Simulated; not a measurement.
CH5BrClNSi, SMILES N[SiH](Br)CCl: vertical energies of changing the electron count, run with the program's Python interface.

`ch5brclnsi_ip.py`
```python
"""Vertical ionisation energy of CH5BrClNSi."""

from dataclasses import dataclass

import dft as az


@dataclass
class Settings:
    basis: str = "def2-SVPD"
    functional: str = "HF"


opts = Settings()


def energy_of(molecule, charge=0, unpaired=0):
    calc = molecule.calculation().basis(gaussian=opts.basis).functional(opts.functional)
    if charge:
        calc = calc.charge(charge)
    if unpaired:
        calc = calc.spin("collinear", total=unpaired)
    return calc.run(threads=1).report["free_energy_ev"]

GEOMETRY = """
N    -1.27280    0.45510    0.91390
Si   -0.46180   -0.10550   -0.43900
Br   -0.32890    1.60130   -1.85320
C     1.27340   -0.78010   -0.03570
Cl    2.18050    0.39910    0.83600
H    -0.76700    1.24920    1.34050
H    -2.13600    0.96460    0.56870
H    -1.29050   -1.10540   -1.06830
H     1.76170   -1.05380   -0.88760
H     1.12450   -1.67570    0.62770
"""

ch5brclnsi = az.Crystal.molecule()
for line in GEOMETRY.strip().splitlines():
    symbol, *xyz = line.split()
    ch5brclnsi = ch5brclnsi.atom(symbol, [float(v) for v in xyz])

# total-energy differences at one geometry
parent = energy_of(ch5brclnsi, 0, 0)
cation = energy_of(ch5brclnsi, 1, 1)
print(f"E(N)   = {parent:.5f} eV")
print(f"E(N-1) = {cation:.5f} eV  (1 unpaired)")
print(f"vertical ionisation energy {cation - parent:.3f} eV")
```

What does it cost to change the electron count at this fixed geometry?

At this unrelaxed geometry removing an electron costs 9.47 eV.

The output:

```console
$ python ch5brclnsi_ip.py
E(N)   = -92941.60649 eV
E(N-1) = -92932.13514 eV  (1 unpaired)
vertical ionisation energy 9.471 eV
```

Caveats:
- Total energies depend on the basis set; only differences at equal settings carry meaning.
- The geometry is a force-field or estimated start, not a minimum of this method, and the basis set is short of its limit. All parts are taken at fixed geometry, without zero-point energy. At an unrelaxed start these energies can be a whole eV from those at the minimum, and a small affinity can change sign.
- Hartree-Fock leaves correlation out, so bond, atomisation and ionisation energies come out well too low.
- Finished in 120 s on 1 thread of AMD EPYC 7B13 (Zen 3), on a shared host, peak memory 0.73 GiB.
